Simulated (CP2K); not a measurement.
# CuNH3F (SMILES [NH3]->[Cu][F]): a chain of runs, part 2 of 2

CP2K 2026.2. The steps go on from the part before.

### Step 3. The harmonic vibrations at GFN2-xTB (run 2)

File calc.py:

```python
import numpy as np
from ase import Atoms
from ase.calculators.cp2k import CP2K
from ase.vibrations import Vibrations
from ase.thermochemistry import IdealGasThermo

atoms = Atoms(['Cu', 'N', 'H', 'H', 'H', 'F'],
              positions=[(8.507234, 8.788545, 9.720377),
                         (8.520249, 8.777418, 11.619035),
                         (8.108449, 9.641898, 11.962869),
                         (9.480104, 8.701032, 11.947629),
                         (7.979396, 7.983448, 11.954033),
                         (8.497768, 8.799340, 8.031461)])
atoms.set_cell([17.5, 17.7, 19.9])
atoms.center()
template = """
&FORCE_EVAL
  METHOD QS
  &DFT
    CHARGE 0
    MULTIPLICITY 1
    &QS
      METHOD XTB
      EPS_DEFAULT 1.0E-10
      &XTB
        GFN_TYPE TBLITE
        &TBLITE
          METHOD GFN2
        &END TBLITE
        CHECK_ATOMIC_CHARGES F
      &END XTB
    &END QS
    &POISSON
      PERIODIC NONE
      POISSON_SOLVER ANALYTIC
    &END POISSON
    &SCF
      SCF_GUESS ATOMIC
      EPS_SCF 1.0E-08
      MAX_SCF 150
      ADDED_MOS 2
      &DIAGONALIZATION
        ALGORITHM STANDARD
      &END DIAGONALIZATION
      &MIXING
        METHOD DIRECT_P_MIXING
        ALPHA 0.4
      &END MIXING
      &SMEAR ON
        METHOD FERMI_DIRAC
        ELECTRONIC_TEMPERATURE [K] 300
      &END SMEAR
    &END SCF
    &PRINT
      &MOMENTS
        PERIODIC F
        REFERENCE COM
        MAX_MOMENT 1
      &END MOMENTS
      &MULLIKEN OFF
      &END MULLIKEN
      &HIRSHFELD OFF
      &END HIRSHFELD
    &END PRINT
  &END DFT
  &SUBSYS
  &END SUBSYS
&END FORCE_EVAL
"""
calc = CP2K(command="cp2k.psmp -s", label="molecule", inp=template, basis_set=None, basis_set_file=None, potential_file=None, pseudo_potential=None, xc=None, cutoff=None, max_scf=None, charge=None, uks=False,
            force_eval_method=None, print_level="LOW", poisson_solver=None, stress_tensor=False)
atoms.calc = calc
energy = atoms.get_potential_energy()
print(f"energy {energy:.6f} eV")
vib = Vibrations(atoms, delta=0.005)
vib.run()
vib.summary()
modes = vib.get_energies()[-12:]
thermo = IdealGasThermo(vib_energies=modes, potentialenergy=energy, atoms=atoms, geometry="nonlinear", symmetrynumber=3, spin=0, ignore_imag_modes=True)
thermo.get_gibbs_energy(temperature=298.15, pressure=101325.0)
```

Started as:

```console
$ OMP_NUM_THREADS=1 python calc.py
```

The program printed:

```text
energy -356.820753 eV
---------------------
  #    meV     cm^-1
---------------------
  0    1.8i     14.2i
  1    0.0i      0.0i
  2    0.0i      0.0i
  3    0.0       0.1
  4    0.6       4.8
  5    0.6       5.0
  6   16.8     135.8
  7   16.8     135.9
  8   39.2     316.6
  9   66.6     537.4
 10   66.6     537.5
 11   73.4     592.2
 12  143.7    1158.9
 13  184.6    1489.1
 14  184.7    1489.3
 15  418.8    3378.1
 16  421.0    3395.2
 17  421.0    3395.3
---------------------
Zero-point energy: 1.027 eV
Enthalpy components at T = 298.15 K:
===============================
Enthalpy components at T = 298.15 K:
===============================
E_pot               -356.821 eV
E_ZPE                  1.027 eV
Cv_trans (0->T)        0.039 eV
Cv_rot (0->T)          0.039 eV
Cv_vib (0->T)          0.063 eV
-------------------------------
U                   -355.654 eV
===============================
(C_v -> C_p)           0.026 eV
-------------------------------
H                   -355.628 eV
===============================

Entropy components at T = 298.15 K and P = 101325.0 Pa:
=================================================
{"":15s}{"S":13s}     {"T*S:13s}
S_trans (1 bar)    0.0017229 eV/K        0.514 eV
S_rot              0.0008658 eV/K        0.258 eV
S_elec             0.0000000 eV/K        0.000 eV
S_vib              0.0003785 eV/K        0.113 eV
S (1 bar -> P)    -0.0000011 eV/K       -0.000 eV
-------------------------------------------------
S                  0.0029661 eV/K        0.884 eV
=================================================

Free energy components at T = 298.15 K and P = 101325.0 Pa:
=======================
    H       -355.628 eV
 -T*S         -0.884 eV
-----------------------
    G       -356.512 eV
=======================
```

molecule.out (excerpt; [...] marks lines left out):

```text
CP2K| version string:                                       CP2K version 2026.2
[...]
 GLOBAL| Method name                                                        CP2K
[...]
 GLOBAL| Run type                                                   ENERGY_FORCE
[...]
 *** WARNING in qs_kind_types.F:2330 :: Information provided in the input ***
 *** file regarding BASIS for KIND <Cu> will be ignored!                  ***
 *** WARNING in qs_kind_types.F:2330 :: Information provided in the input ***
 *** file regarding BASIS for KIND <N> will be ignored!                   ***
 *** WARNING in qs_kind_types.F:2330 :: Information provided in the input ***
 *** file regarding BASIS for KIND <H> will be ignored!                   ***
 *** WARNING in qs_kind_types.F:2330 :: Information provided in the input ***
 *** file regarding BASIS for KIND <F> will be ignored!                   ***
[...]
                             - Atoms:                                          6
[...]
                             - Spherical basis functions:                     20
[...]
 Number of electrons:                                                         26
[...]
  *** SCF run converged in    14 steps ***
[...]
 ENERGY| Total FORCE_EVAL ( QS ) energy [hartree]            -13.112921966240380
[...]
 ENERGY| Total FORCE_EVAL ( QS ) energy [hartree]            -13.112896526696415
[...]
  *** SCF run converged in    10 steps ***
[...]
  Fermi energy:                                                -0.11001246104417
[...]
 TB_DIPOLE| Moment [Debye]
```

Wall time 1.8 s (1 thread of Arm Neoverse V2, shared host).

### Step 4. Summary of results

What follows sums up all 2 parts.

| quantity | value |
| --- | --- |
| run 1, GFN2-xTB: total energy at the end | -13.11292 Eh |
| run 1, GFN2-xTB: dipole moment (from atomic charges alone) | 7.70 D |
| run 2, GFN2-xTB: lowest harmonic wavenumber | 136 cm⁻¹ |
| run 2, GFN2-xTB: highest harmonic wavenumber | 3395 cm⁻¹ |
| run 2, GFN2-xTB: zero-point energy | 99.1 kJ/mol |
| run 2, GFN2-xTB: ideal-gas entropy at 298.15 K (symmetry number 3 as used) | 68.4 cal/(mol K) |

What this shows: The dipole (run 1, GFN2-xTB) comes from point charges on the atoms alone, without atomic dipoles, so it is partial. The optimisation (run 1, GFN2-xTB) took 10 steps and changed the energy by -0.224 eV. All 12 modes (run 2, GFN2-xTB) are real, so the shape is a minimum at this level.
